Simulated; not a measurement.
Debugging a polarisability from point charges of C2H4NSb, SMILES C=C=[N][SbH2] (the Python package of the program (0.2.0)).

Input file `c2h4nsb.xyz`:
```text
8

C     0.14320    1.99060    0.05420
C     0.36450    0.76280   -0.05430
N     0.60140   -0.47050   -0.16050
Sb   -0.80910   -1.87760    0.10660
H     0.88040    2.76170   -0.10780
H    -0.91620    2.37180    0.25310
H    -0.34210   -2.76470   -1.32200
H     0.17010   -2.83120    1.17490
```

Script `run_field.py`:
```python
"""Dipole of C2H4NSb in the field of point charges."""

import dft as az
import numpy as np


def main() -> None:
    system = az.Crystal.molecule_from_extxyz("c2h4nsb.xyz")

    setup = (
        system.calculation()
        .basis(gaussian="def2-SVPD")
        .functional("pbe")
        .spin("collinear", total=4)
        .forces()
    )
    # charges +q and -q at -R and +R make a nearly even field 2 k q / R^2 at the centre
    centre = np.mean([site.position_ang for site in system.cartesian_sites], axis=0)
    field = 2 * 14.399645 * 4.0 / 40.0 ** 2


    def dipole(axis, sign):
        arm = 40.0 * np.eye(3)[axis]
        pair = [{"charge": sign * 4.0, "position_ang": (centre - arm).tolist()}, {"charge": -sign * 4.0, "position_ang": (centre + arm).tolist()}]
        deck = setup.input().set(az.key.basis.gaussian.point_charges, pair)
        return np.array(az.Session.from_dict(deck).plan().execute().report["charge_distribution"]["dipole_moment_e_ang"])


    print(f"field {field:.4f} V/A")
    alpha = np.array([(dipole(axis, 1) - dipole(axis, -1)) / (2 * field) * 14.399645 for axis in range(3)])
    print("polarisability tensor (A^3)")
    print(np.array2string(alpha, precision=3, suppress_small=True))
    print(f"mean {np.trace(alpha) / 3:.3f} A^3 = {np.trace(alpha) / 3 / 0.14818471:.2f} bohr^3")


if __name__ == "__main__":
    main()
```

`python run_field.py` gives:
```text
field 0.0720 V/A
polarisability tensor (A^3)
[[13.046  3.251 -0.303]
 [ 3.289 26.648 -0.127]
 [-0.301 -0.125 12.202]]
mean 17.299 A^3 = 116.74 bohr^3
```

No error stopped it. What is wrong with the input all the same?

The fault: the spin state is higher than the ground state's. Mended:

```diff
--- before
+++ after
@@ -13,3 +13,2 @@
         .functional("pbe")
-        .spin("collinear", total=4)
         .forces()
```

With that change:

```console
$ python run_field.py
field 0.0720 V/A
polarisability tensor (A^3)
[[ 9.284  0.545 -0.014]
 [ 0.543 17.928  0.235]
 [-0.013  0.236  9.208]]
mean 12.140 A^3 = 81.93 bohr^3
```

Notes:
- The geometry is a force-field or estimated start, not a minimum of this method, and the basis set is short of its limit. The field of two point charges is only nearly even.
- def2 sets replace the cores of elements past krypton by effective core potentials.
- Hardware and time: 24 s on 1 thread of Arm Neoverse V1, on a shared host, peak memory 0.22 GiB.
